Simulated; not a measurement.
# WI2: a trial structure relaxed

Where does WI2 go from the start given, cadmium chloride type (R-3m, No. 166)?

Program: an electronic-structure code. Level of theory: DFT PBE, scalar-relativistic, plane waves, PAW. These are calculated values, not measurements.

1 further run of the same task is left out (it didn't finish).

### 1 The structure to begin with

It takes space group R-3m (No. 166, trigonal). The conventional cell has a = 4.307 Å, b = 4.307 Å, c = 19.513 Å, α = 90.00°, β = 90.00°, γ = 120.00°. W (site symmetry -3m) has 6 I at 2.97 Å as nearest neighbours. Around I (site symmetry 3m) lie 3 W at 2.97 Å.

As a file:

```
W I
1.0
     2.15358    1.24337    6.50437
    -2.15358    1.24337    6.50437
     0.00000   -2.48674    6.50437
W I
1 2
Direct
  0.00000 0.00000 0.00000
  0.75000 0.75000 0.75000
  0.25000 0.25000 0.25000
```

### 2 Probe: one point at the start

Contents of input.yaml:

```yaml
crystal:
  lattice:
    - [2.1535808793, 1.2433705004, 6.5043651691]
    - [-2.1535808793, 1.2433705004, 6.5043651691]
    - [0.0, -2.4867410007, 6.5043651691]
  atoms:
    - { symbol: W, position: [0.0, 0.0, 0.0] }
    - { symbol: I, position: [0.75, 0.75, 0.75] }
    - { symbol: I, position: [0.25, 0.25, 0.25] }
basis:
  ecutwfc: 420
kpoints:
  mp_grid: { grid: [6, 6, 6] }
hamiltonian:
  xc: pbe
scf:
  occupations: { method: gaussian, width: 0.1 }
  lower_state_search: "off"
output:
  forces: true
  stress: true
  eigenvalues: true
```

On the command line:

```bash
$ dft run input.yaml --threads 1 --pin off --max-ram 2560MiB --backend cpu --events-out ev --progress --plain --runs-dir out
```

Log (excerpt; [...] marks lines left out):

```text
Warning: RAYON_NUM_THREADS=1 ignored (pool sized by the plan → 1); use --threads N
[...]
Pseudopotentials: kind: paw
Pseudopotential: W, paw, valence charge 14, recommended cutoff 420 eV (normal), W.paw
Pseudopotential: I, paw, valence charge 17, recommended cutoff 420 eV (normal), I.paw
Functional definition: PBE
[...]
Crystal: 3 atoms, lattice volume = 104.500 Å³
Basis set: ecut = 420 eV, 2067 PW (Γ), FFT grids on a1−a3, a2−a3, a3, exchange–correlation on 60×60×96 points (8 copies of the dense FFT grid, shifted against one another)
Bands: 29, of which v1, the nominal top of the filled ones, is band 24 counted from 1 (23 counted from 0)
Symmetry: 12 space group operations
Space group: R-3m (ITA 166), of the structure as read, at distance tolerance 4.7e-5 Å
k-points: 32 of 216
[...]
SCF iter   1: F=—  HF=-25407.784323 eV  |F-HF|=—  |Δ(HF+E_count)|=         —  Δρ=3.62e-3  dr2=1.21e-2  ethr=1.77e-3  ⟨swp⟩=6.6  Hψ=4234  notcnv=0
[...]
SCF iter   8: F=-25407.783114 eV  HF=-25407.783114 eV  |F-HF|=3.34e-8  |Δ(HF+E_count)|=   1.47e-7  Δρ=7.29e-6  dr2=6.68e-8  ethr=2.08e-10  ⟨swp⟩=5.0  Hψ=4167  notcnv=0
[...]
SCF converged after 8 iterations
Free energy (F): -25407.783114 eV
[...]
E sigma→0 (E₀):  -25407.752188 eV
Entropy (-TS):   -0.061852 eV (-20.617 meV/atom)
Fermi energy:    9.012837 eV
[...]
--- Forces (eV/Å), atoms counted from 1 ---
  atom   1  W     -0.00000000     0.00000000     0.00000000
  atom   2  I      0.00000000    -0.00000000    -1.46380671
  atom   3  I      0.00000000     0.00000000     1.46380671
[...]
--- Stress (GPa, compression-positive) ---
       -8.973310       0.000000       0.000000
        0.000000      -8.973310       0.000000
        0.000000       0.000000      -5.770310
  P = ⅓ Tr σ = -7.9056 GPa (-79.056 kbar)
--- Band table (eV; the first three rows and the last of 32) ---
[...]
```

Wall time 4.4 s (1 thread of Intel Xeon at 2.60GHz (Ice Lake), shared host); peak memory 0.46 GiB.

The probe gives pressure -7.9 GPa, largest force 1.46 eV/Å, gap on this mesh none (metal). With stress or forces this large, a rough relaxation on a coarse mesh goes ahead of the careful one.

### 3 Rough relaxation on the coarse mesh

input.yaml, as its differences from that of step 2:

```diff
@@ -22 +22,6 @@
   eigenvalues: true
+relax:
+  adjacent_minimum: "off"
+  f_tol: 0.04
+  max_steps: 70
+  cell: { stress_tol: 0.4 }
```

On the command line:

```bash
$ dft run input.yaml --threads 1 --pin off --max-ram 2560MiB --backend cpu --events-out ev --progress --plain --runs-dir out
```

Log:

```text
Warning: RAYON_NUM_THREADS=1 ignored (pool sized by the plan → 1); use --threads N
basis.fft_grid_basis auto: the FFT boxes are laid along the combinations [[1, 0, -1], [0, 1, -1], [0, 0, 1]] of the cell's own vectors, 4.307, 4.307 and 6.964 Å long. The dense box has 30×30×48 points. Along the cell's own vectors, as sized, it would have 48×48×48, 2.56 times as many. Of the 12 symmetry operations that the crystal satisfies within crystal.symmetry.tolerance (time reversal apart; of a slab, those that keep its plane) the dense box along the cell's own vectors carries 12, and the one as laid loses 8 of those. basis.fft_grid_basis: typed keeps the cell's own vectors: state it where this run's energies or levels are differenced outside the engine with another run's, or held beside a run that keeps those vectors.
Engine: dft, x86_64-unknown-linux-gnu
[... 4 set-up lines as earlier in the session ...]
  parameter kappa = 0.804
  parameter beta = 0.06672455060314922
  exchange = pbe_x(kappa = kappa, mu = beta*pi^2/3)
  correlation = pbe_c(beta = beta)
Crystal: 3 atoms, lattice volume = 104.500 Å³
Basis set: ecut = 420 eV, 2067 PW (Γ), FFT grids on a1−a3, a2−a3, a3, exchange–correlation on 60×60×96 points (8 copies of the dense FFT grid, shifted against one another)
Bands: 29, of which v1, the nominal top of the filled ones, is band 24 counted from 1 (23 counted from 0)
[... 2 set-up lines as earlier in the session ...]
k-points: 32 of 216
Non-local potential: W, projectors of the file, l = 0: 3, l = 1: 2, l = 2: 2, l = 3: 1
Non-local potential: I, projectors of the file, l = 0: 2, l = 1: 2, l = 2: 2, l = 3: 2
PAW form: soft (Blöchl's): semilocal exchange-correlation on the pseudo side does not see the compensation charge
PAW one-centre angular grid: W, 590 points (default); XC on 64 Gauss nodes
PAW one-centre angular grid: I, 590 points (default); XC on 64 Gauss nodes
Initial density: superposition of atomic densities (neutral atoms: chi_scale 0, normalization atom), corrected by the library's trained network
Initial wavefunctions: pseudopotential atomic-orbital guess
Functional: x = pbe(κ = 0.804, μ = 0.2195149727645171), c = pbe(β = 0.06672455060314922)
SCF iter   1: F=—  HF=-25407.784323 eV  |F-HF|=—  |Δ(HF+E_count)|=         —  Δρ=3.62e-3  dr2=1.21e-2  ethr=1.77e-3  ⟨swp⟩=6.6  Hψ=4234  notcnv=0
preconditioner: auto → LDOS  [metal: Δε(μ)=0.008 eV  Ē_g=7.368 eV  σ=0.100 eV  W_gap=0.05  n_scr=28 (ndim 8)  ℏωp=16.2 eV  f_vac=0.086  D(μ)=12.44/eV (n_scr^D=176)  β→1.0]
SCF iter   2: F=—  HF=-25407.787467 eV  |F-HF|=—  |Δ(HF+E_count)|=   3.14e-3  Δρ=5.34e-3  dr2=2.17e-2  ethr=2.51e-5  ⟨swp⟩=2.3  Hψ=2077  notcnv=0
SCF iter   3: F=—  HF=-25407.783528 eV  |F-HF|=—  |Δ(HF+E_count)|=   3.94e-3  Δρ=1.72e-3  dr2=2.55e-3  ethr=2.51e-5  ⟨swp⟩=2.0  Hψ=1698  notcnv=0
SCF iter   4: F=—  HF=-25407.783112 eV  |F-HF|=—  |Δ(HF+E_count)|=   4.16e-4  Δρ=2.57e-4  dr2=1.05e-4  ethr=5.31e-6  ⟨swp⟩=1.0  Hψ=929  notcnv=0
SCF iter   5: F=—  HF=-25407.783113 eV  |F-HF|=—  |Δ(HF+E_count)|=   1.50e-6  Δρ=1.15e-4  dr2=2.17e-5  ethr=2.18e-7  ⟨swp⟩=2.8  Hψ=1696  notcnv=0
SCF iter   6: F=—  HF=-25407.783115 eV  |F-HF|=—  |Δ(HF+E_count)|=   2.08e-6  Δρ=6.49e-5  dr2=9.77e-6  ethr=4.52e-8  ⟨swp⟩=2.6  Hψ=1831  notcnv=0
SCF iter   7: F=—  HF=-25407.783114 eV  |F-HF|=—  |Δ(HF+E_count)|=   1.45e-6  Δρ=3.10e-5  dr2=1.49e-6  ethr=2.04e-8  ⟨swp⟩=2.7  Hψ=1441  notcnv=0
SCF iter   8: F=-25407.783114 eV  HF=-25407.783114 eV  |F-HF|=3.35e-8  |Δ(HF+E_count)|=   1.47e-7  Δρ=7.29e-6  dr2=6.68e-8  ethr=2.08e-10  ⟨swp⟩=5.0  Hψ=4165  notcnv=0
SCF 1 converged in 8 iterations: F = -25407.783114 eV  dr2 = 6.68e-8
relax step   1: F+E_penalty+E_count = -25407.78311389 eV  Δ(F+E_penalty+E_count) = +0.000e0 eV  max|allowed force component| = 1.464e0 eV/Å  Δτ_max = 0.0000 Å  P = -7.906 GPa  Ω = 104.500 Å³  (8 SCF iters, dr2 threshold 1.00e-7 eV, accepted)
Crystal: 3 atoms, lattice volume = 96.504 Å³
Basis set: ecut = 420 eV, 1833 PW (Γ), FFT grids on a1−a3, a2−a3, a3, exchange–correlation on 60×60×96 points (8 copies of the dense FFT grid, shifted against one another)
Initial density: handed on by an earlier stage of this run
Initial wavefunctions: those handed on with the density
iter 1 solved again at ethr=8.99e-4 eV; its pass at ethr=3.10e-3 eV (dr2=4.31e-1 eV) is discarded
SCF iter   1: F=—  HF=-25408.428394 eV  |F-HF|=—  |Δ(HF+E_count)|=         —  Δρ=1.51e-2  dr2=4.32e-1  ethr=8.99e-4  ⟨swp⟩=1.0  Hψ=5083  notcnv=0
preconditioner: auto → LDOS  [metal: Δε(μ)=0.010 eV  Ē_g=8.076 eV  σ=0.100 eV  W_gap=0.06  n_scr=28 (ndim 8)  ℏωp=16.9 eV  f_vac=0.129  D(μ)=5.97/eV (n_scr^D=60)  β→1.0]
SCF iter   2: F=—  HF=-25408.353743 eV  |F-HF|=—  |Δ(HF+E_count)|=   7.47e-2  Δρ=6.54e-3  dr2=4.06e-2  ethr=8.99e-4  ⟨swp⟩=2.8  Hψ=1182  notcnv=0
SCF iter   3: F=—  HF=-25408.353244 eV  |F-HF|=—  |Δ(HF+E_count)|=   4.99e-4  Δρ=2.98e-3  dr2=2.12e-2  ethr=8.47e-5  ⟨swp⟩=1.8  Hψ=1471  notcnv=0
SCF iter   4: F=—  HF=-25408.350665 eV  |F-HF|=—  |Δ(HF+E_count)|=   2.58e-3  Δρ=1.88e-3  dr2=2.53e-3  ethr=4.41e-5  ⟨swp⟩=2.6  Hψ=1569  notcnv=0
SCF iter   5: F=—  HF=-25408.349831 eV  |F-HF|=—  |Δ(HF+E_count)|=   8.34e-4  Δρ=2.82e-4  dr2=6.63e-5  ethr=5.28e-6  ⟨swp⟩=2.0  Hψ=1651  notcnv=0
SCF iter   6: F=—  HF=-25408.349836 eV  |F-HF|=—  |Δ(HF+E_count)|=   4.89e-6  Δρ=9.76e-5  dr2=1.01e-5  ethr=1.38e-7  ⟨swp⟩=2.0  Hψ=1660  notcnv=0
SCF iter   7: F=—  HF=-25408.349835 eV  |F-HF|=—  |Δ(HF+E_count)|=   1.20e-6  Δρ=2.14e-5  dr2=3.35e-7  ethr=2.10e-8  ⟨swp⟩=2.0  Hψ=1670  notcnv=0
SCF iter   8: F=-25408.349835 eV  HF=-25408.349835 eV  |F-HF|=2.79e-8  |Δ(HF+E_count)|=   1.95e-7  Δρ=5.86e-6  dr2=2.78e-8  ethr=6.25e-10  ⟨swp⟩=7.0  Hψ=3891  notcnv=0
SCF 2 converged in 8 iterations: F = -25408.349835 eV  dr2 = 2.78e-8
relax step   2: F+E_penalty+E_count = -25408.34983519 eV  Δ(F+E_penalty+E_count) = -5.667e-1 eV  max|allowed force component| = 1.261e-1 eV/Å  Δτ_max = 0.1910 Å  P = -0.509 GPa  Ω = 96.504 Å³  energy of the carried Pulay correction = +1.031e-3 eV  (8 SCF iters, dr2 threshold 3.00e-7 eV, accepted)
Crystal: 3 atoms, lattice volume = 93.562 Å³
iter 1 solved again at ethr=3.45e-5 eV; its pass at ethr=3.10e-3 eV (dr2=1.66e-2 eV) is discarded
SCF iter   1: F=—  HF=-25408.392167 eV  |F-HF|=—  |Δ(HF+E_count)|=         —  Δρ=3.27e-3  dr2=1.68e-2  ethr=3.45e-5  ⟨swp⟩=1.3  Hψ=5606  notcnv=0
preconditioner: auto → LDOS  [metal: Δε(μ)=0.014 eV  Ē_g=8.248 eV  σ=0.100 eV  W_gap=0.08  n_scr=28 (ndim 8)  ℏωp=17.2 eV  f_vac=0.111  D(μ)=9.32/eV (n_scr^D=128)  β→1.0]
SCF iter   2: F=—  HF=-25408.390891 eV  |F-HF|=—  |Δ(HF+E_count)|=   1.28e-3  Δρ=1.43e-3  dr2=2.08e-3  ethr=3.45e-5  ⟨swp⟩=2.4  Hψ=1452  notcnv=0
SCF iter   3: F=—  HF=-25408.390736 eV  |F-HF|=—  |Δ(HF+E_count)|=   1.55e-4  Δρ=9.31e-4  dr2=1.68e-3  ethr=4.34e-6  ⟨swp⟩=2.0  Hψ=1672  notcnv=0
SCF iter   4: F=—  HF=-25408.390463 eV  |F-HF|=—  |Δ(HF+E_count)|=   2.74e-4  Δρ=3.38e-4  dr2=2.97e-4  ethr=3.50e-6  ⟨swp⟩=2.5  Hψ=1684  notcnv=0
SCF iter   5: F=—  HF=-25408.390430 eV  |F-HF|=—  |Δ(HF+E_count)|=   3.26e-5  Δρ=2.31e-4  dr2=6.82e-5  ethr=6.18e-7  ⟨swp⟩=2.0  Hψ=980  notcnv=0
SCF iter   6: F=—  HF=-25408.390423 eV  |F-HF|=—  |Δ(HF+E_count)|=   6.76e-6  Δρ=1.05e-4  dr2=1.21e-5  ethr=1.42e-7  ⟨swp⟩=1.8  Hψ=969  notcnv=0
SCF iter   7: F=—  HF=-25408.390422 eV  |F-HF|=—  |Δ(HF+E_count)|=   1.62e-6  Δρ=2.26e-5  dr2=4.55e-7  ethr=2.53e-8  ⟨swp⟩=2.3  Hψ=1212  notcnv=0
SCF iter   8: F=-25408.390422 eV  HF=-25408.390422 eV  |F-HF|=4.77e-9  |Δ(HF+E_count)|=   1.75e-7  Δρ=4.76e-6  dr2=1.80e-8  ethr=6.25e-10  ⟨swp⟩=7.3  Hψ=4067  notcnv=0
SCF 3 converged in 8 iterations: F = -25408.390422 eV  dr2 = 1.80e-8
relax step   3: F+E_penalty+E_count = -25408.39042176 eV  Δ(F+E_penalty+E_count) = -4.059e-2 eV  max|allowed force component| = 7.079e-2 eV/Å  Δτ_max = 0.0459 Å  P = +0.464 GPa  Ω = 93.562 Å³  energy of the carried Pulay correction = +1.431e-3 eV  (8 SCF iters, dr2 threshold 3.00e-7 eV, accepted)
[... from here on, the SCF cycles and remarks between the steps are left out ...]
relax step   4: F+E_penalty+E_count = -25408.41115782 eV  Δ(F+E_penalty+E_count) = -2.074e-2 eV  max|allowed force component| = 8.820e-2 eV/Å  Δτ_max = 0.0082 Å  P = +0.055 GPa  Ω = 95.085 Å³  energy of the carried Pulay correction = +1.223e-3 eV  (8 SCF iters, dr2 threshold 3.00e-7 eV, accepted)
relax step   5: F+E_penalty+E_count = -25408.48062953 eV  Δ(F+E_penalty+E_count) = -6.947e-2 eV  max|allowed force component| = 7.530e-2 eV/Å  Δτ_max = 0.0355 Å  P = -0.976 GPa  Ω = 94.755 Å³  energy of the carried Pulay correction = +1.267e-3 eV  (7 SCF iters, dr2 threshold 3.00e-7 eV, accepted)
relax step   6: F+E_penalty+E_count = -25408.54841546 eV  Δ(F+E_penalty+E_count) = -6.779e-2 eV  max|allowed force component| = 2.881e-1 eV/Å  Δτ_max = 0.0556 Å  P = -1.910 GPa  Ω = 91.891 Å³  energy of the carried Pulay correction = +1.664e-3 eV  (7 SCF iters, dr2 threshold 3.00e-7 eV, accepted)
relax step   7: F+E_penalty+E_count = -25408.47706945 eV  Δ(F+E_penalty+E_count) = +7.135e-2 eV  max|allowed force component| = 3.690e-1 eV/Å  Δτ_max = 0.1048 Å  P = +4.724 GPa  Ω = 79.041 Å³  energy of the carried Pulay correction = +3.596e-3 eV  (7 SCF iters, dr2 threshold 3.00e-7 eV, rejected (line search))
relax step   8: F+E_penalty+E_count = -25408.56781285 eV  Δ(F+E_penalty+E_count) = -1.940e-2 eV  max|allowed force component| = 1.949e-2 eV/Å  Δτ_max = 0.0292 Å  P = -0.014 GPa  Ω = 90.609 Å³  energy of the carried Pulay correction = +1.845e-3 eV  (9 SCF iters, accepted)
relax step   9: F+E_penalty+E_count = -25408.56839591 eV  Δ(F+E_penalty+E_count) = -5.831e-4 eV  max|allowed force component| = 1.343e-2 eV/Å  Δτ_max = 0.0295 Å  P = +0.144 GPa  Ω = 88.852 Å³  energy of the carried Pulay correction = +2.098e-3 eV  (7 SCF iters, accepted)
relax step  10: F+E_penalty+E_count = -25408.56960139 eV  Δ(F+E_penalty+E_count) = -1.205e-3 eV  max|allowed force component| = 1.334e-2 eV/Å  Δτ_max = 0.0000 Å  P = +0.198 GPa  Ω = 88.852 Å³  stress off target by 4.45e-1 GPa  SCF on the basis re-selected at this cell (its energy is not comparable with the rows above)  (6 SCF iters)
relax step  11: F+E_penalty+E_count = -25408.57188597 eV  Δ(F+E_penalty+E_count) = -2.285e-3 eV  max|allowed force component| = 8.912e-3 eV/Å  Δτ_max = 0.0218 Å  P = +0.035 GPa  Ω = 90.233 Å³  energy of the carried Pulay correction = -2.222e-4 eV  (6 SCF iters, dr2 threshold 3.00e-7 eV, accepted)
relax step  12: F+E_penalty+E_count = -25408.57255732 eV  Δ(F+E_penalty+E_count) = -6.713e-4 eV  max|allowed force component| = 1.159e-2 eV/Å  Δτ_max = 0.0246 Å  P = +0.066 GPa  Ω = 91.624 Å³  energy of the carried Pulay correction = -4.425e-4 eV  (7 SCF iters, accepted)
iter 1 solved again at ethr=3.39e-7 eV; its pass at ethr=3.10e-3 eV (dr2=1.63e-4 eV) is discarded
SCF iter   1: F=—  HF=-25408.559513 eV  |F-HF|=—  |Δ(HF+E_count)|=         —  Δρ=7.05e-4  dr2=3.73e-5  ethr=3.39e-7  ⟨swp⟩=3.1  Hψ=6487  notcnv=0
preconditioner: auto → LDOS  [metal: Δε(μ)=0.047 eV  Ē_g=8.268 eV  σ=0.100 eV  W_gap=0.26  n_scr=28 (ndim 8)  ℏωp=17.3 eV  f_vac=0.149  D(μ)=2.82/eV (n_scr^D=22)  β→1.0]
SCF iter   2: F=—  HF=-25408.572972 eV  |F-HF|=—  |Δ(HF+E_count)|=   1.35e-2  Δρ=6.61e-5  dr2=2.47e-5  ethr=7.76e-8  ⟨swp⟩=2.8  Hψ=1374  notcnv=0
SCF iter   3: F=—  HF=-25408.572920 eV  |F-HF|=—  |Δ(HF+E_count)|=   5.17e-5  Δρ=5.07e-5  dr2=3.35e-6  ethr=5.14e-8  ⟨swp⟩=2.0  Hψ=1133  notcnv=0
SCF iter   4: F=—  HF=-25408.572968 eV  |F-HF|=—  |Δ(HF+E_count)|=   4.73e-5  Δρ=2.12e-5  dr2=1.31e-6  ethr=6.99e-9  ⟨swp⟩=3.0  Hψ=1748  notcnv=0
SCF iter   5: F=—  HF=-25408.572969 eV  |F-HF|=—  |Δ(HF+E_count)|=   1.54e-6  Δρ=6.85e-6  dr2=3.38e-8  ethr=2.73e-9  ⟨swp⟩=2.0  Hψ=1532  notcnv=0
SCF iter   6: F=—  HF=-25408.572969 eV  |F-HF|=—  |Δ(HF+E_count)|=   3.49e-7  Δρ=1.40e-6  dr2=4.57e-9  ethr=7.04e-11  ⟨swp⟩=2.0  Hψ=1664  notcnv=0
SCF iter   7: F=-25408.572969 eV  HF=-25408.572969 eV  |F-HF|=5.68e-10  |Δ(HF+E_count)|=  1.96e-10  Δρ=4.58e-7  dr2=4.11e-10  ethr=4.00e-12  ⟨swp⟩=5.6  Hψ=3624  notcnv=0
SCF 13 converged in 7 iterations: F = -25408.572969 eV  dr2 = 4.11e-10
relax step  13: F+E_penalty+E_count = -25408.57296949 eV  Δ(F+E_penalty+E_count) = -4.122e-4 eV  max|allowed force component| = 1.154e-2 eV/Å  Δτ_max = 0.0000 Å  P = +0.063 GPa  Ω = 91.624 Å³  stress off target by 1.17e-1 GPa  SCF on the basis re-selected at this cell (its energy is not comparable with the rows above)  (7 SCF iters)
basis re-selected at this cell: Δ(F+E_penalty+E_count) = -4.122e-4 eV, ΔP = -0.003 GPa vs the last step (what re-selecting the basis moved, of the pressure what is left beyond the Pulay correction that the steps carried, after the strain that the cell walked since its last selection, with what the two solves' SCF thresholds leave and, on support functions, any second-order correction that the steps lacked; it is no measure of the basis error at this ecutwfc). This SCF's stress stands 1.17e-1 GPa from its target on what of the cell is left free (relax.cell.stress_tol is 4.00e-1 GPa) and its largest allowed force component is 1.15e-2 eV/Å (relax.f_tol is 4.00e-2 eV/Å): within both
SCF converged after 7 iterations
Free energy (F): -25408.572969 eV
Harris-Foulkes:  -25408.572969 eV  (|F-HF|=5.68e-10)
Internal energy: -25408.558869 eV  (E = F + TS)
E sigma→0 (E₀):  -25408.565919 eV
Entropy (-TS):   -0.014100 eV (-4.700 meV/atom)
Fermi energy:    11.201723 eV
--- Per-component energies (eV) ---
  E_band       = -907.143865
  E_kinetic    = 829.764074
  E_local      = -5676.076324  (includes V_loc(G=0)·N_el)
  E_nonlocal   = -177.896726
  E_hartree    = 2785.747685
  E_xc         = -521.494364
  E_vxc        = -494.152989  (∫ρ·V_xc dr)
  E_paw        = -18196.577802  (= ΣΔE_a)
  E_vpaw       = -960.278724  (= ΣTr[D̂ρ^β])
  E_aug_tail   = -0.000087  (compensation charges beyond the density's cutoff)
  E_ewald      = -4452.025324
  E_smearing   = -0.014100  (= −TS)
  E_closure    = 0.000000  (closes the sum)
  Σ components = -25408.572969   (vs F -25408.572969, Δ=0.00e0)
--- Forces (eV/Å), atoms counted from 1 ---
  atom   1  W     -0.00000000     0.00000000     0.00000000
  atom   2  I      0.00000000     0.00000000     0.01153737
  atom   3  I      0.00000000    -0.00000000    -0.01153737
  max |Σ_I F_I| component: 4.27e-31 eV/Å
--- Stress (GPa, compression-positive) ---
        0.036104       0.000000       0.000000
        0.000000       0.036104       0.000000
        0.000000       0.000000       0.117399
  P = ⅓ Tr σ = 0.0632 GPa (0.632 kbar)
--- Band table (eV; the first three rows and the last of 32) ---
  k-point 0: bands = ["-63.3421", "-35.7114", "-35.7114", "-35.7107", "-35.7107", "-35.7070", "-35.7065", "-35.6995", "-35.6995", "-35.6994", "-35.6994", "-27.6509", "-27.5836", "-27.5836", "-4.5756", "-3.8236", "3.8031", "7.0079", "7.0079", "7.2690", "9.0268", "9.0268", "9.5684", "10.1127", "10.1127", "12.6617", "12.6617", "13.1207", "14.7442"]
  k-point 1: bands = ["-63.3417", "-35.7116", "-35.7114", "-35.7111", "-35.7105", "-35.7064", "-35.7060", "-35.6995", "-35.6994", "-35.6986", "-35.6985", "-27.6471", "-27.5991", "-27.5872", "-4.3033", "-3.6904", "4.1811", "6.0520", "6.9867", "7.0754", "7.5284", "8.3186", "9.6082", "10.4935", "10.8041", "12.1507", "12.5512", "14.2098", "15.7509"]
  k-point 2: bands = ["-63.3410", "-35.7128", "-35.7115", "-35.7114", "-35.7103", "-35.7054", "-35.7052", "-35.6993", "-35.6991", "-35.6966", "-35.6965", "-27.6399", "-27.6297", "-27.5944", "-3.6744", "-3.3770", "4.4903", "5.1170", "5.4173", "6.7334", "6.8566", "7.8182", "9.1561", "11.3340", "11.3902", "12.6536", "12.6835", "13.9554", "15.1418"]
  k-point 31: bands = ["-63.3421", "-35.7114", "-35.7114", "-35.7107", "-35.7107", "-35.7069", "-35.7066", "-35.6995", "-35.6995", "-35.6994", "-35.6994", "-27.6509", "-27.5836", "-27.5836", "-4.5153", "-3.9085", "4.2462", "6.2913", "7.0194", "7.0194", "8.9914", "8.9914", "9.9175", "10.1148", "10.1148", "12.7018", "12.7018", "14.7824", "14.8208"]
--- Relaxed structure (11 steps of the walk, 10 accepted, 2 SCFs on fresh bases) ---
  F+E_penalty+E_count = -25408.57296949 eV   max|allowed force component| = 1.154e-2 eV/Å   (the final SCF, on the basis selected at the relaxed cell)
  cell:  # Å, volume = 91.6241 Å³
    - [1.8561883679952156, 1.0716708539483604, 7.676709535184473]
    - [-1.8561883679952156, 1.0716708539483604, 7.676709535184473]
    - [-2.3383681364248237e-32, -2.1433417078377093, 7.67670953519271]
  atoms:
    - { symbol: W, position: [4.741358712164621e-19, 4.74135871216462e-19, 4.741358712255723e-19] }
    - { symbol: I, position: [0.7444490898144562, 0.7444490898144562, 0.7444490898144561] }
    - { symbol: I, position: [0.25555091018554366, 0.25555091018554366, 0.25555091018554366] }
```

Run time: 58 s. Hardware: 1 thread of Intel Xeon at 2.60GHz (Ice Lake), shared host; peak memory 0.48 GiB.

Step by step:

| step | E - E(step 1) (eV/cell) | largest force component (eV/Å) | pressure (GPa) | volume (Å³) |
| --- | --- | --- | --- | --- |
| 1 | 0.0000 | 1.4638 | -7.91 | 104.50 |
| 2 | -0.5667 | 0.1261 | -0.51 | 96.50 |
| 3 | -0.6073 | 0.0708 | 0.46 | 93.56 |
| 4 | -0.6280 | 0.0882 | 0.06 | 95.09 |
| 5 | -0.6975 | 0.0753 | -0.98 | 94.76 |
| 6 | -0.7653 | 0.2881 | -1.91 | 91.89 |
| 7 | -0.6940 | 0.3690 | 4.72 | 79.04 |
| 8 | -0.7847 | 0.0195 | -0.01 | 90.61 |
| 9 | -0.7853 | 0.0134 | 0.14 | 88.85 |
| 10 | -0.7865 | 0.0133 | 0.20 | 88.85 |
| 11 | -0.7888 | 0.0089 | 0.04 | 90.23 |
| 12 | -0.7894 | 0.0116 | 0.07 | 91.62 |
| 13 | -0.7899 | 0.0115 | 0.06 | 91.62 |

Step 1 is the start. Steps 10, 13 each repeat the geometry before them on a plane-wave basis chosen anew, so the energy can jump there without any move. Step 7 was tried and not accepted.

Lengths and angles in the start's conventional setting:

|  | before | after | change |
| --- | --- | --- | --- |
| a (Å) | 4.307 | 3.712 | -13.8 % |
| b (Å) | 4.307 | 3.712 | -13.8 % |
| c (Å) | 19.513 | 23.030 | +18.0 % |
| volume (Å³/atom) | 34.83 | 30.54 | -12.3 % |
| shortest distance (Å) | 2.971 | 2.793 | -6.0 % |
| space group (0.01 Å) | R-3m | R-3m | same |

Forces and stress were held to the start's 12 operations: a distortion of lower symmetry was not tested.

(Part 1 of 2 ends here.)
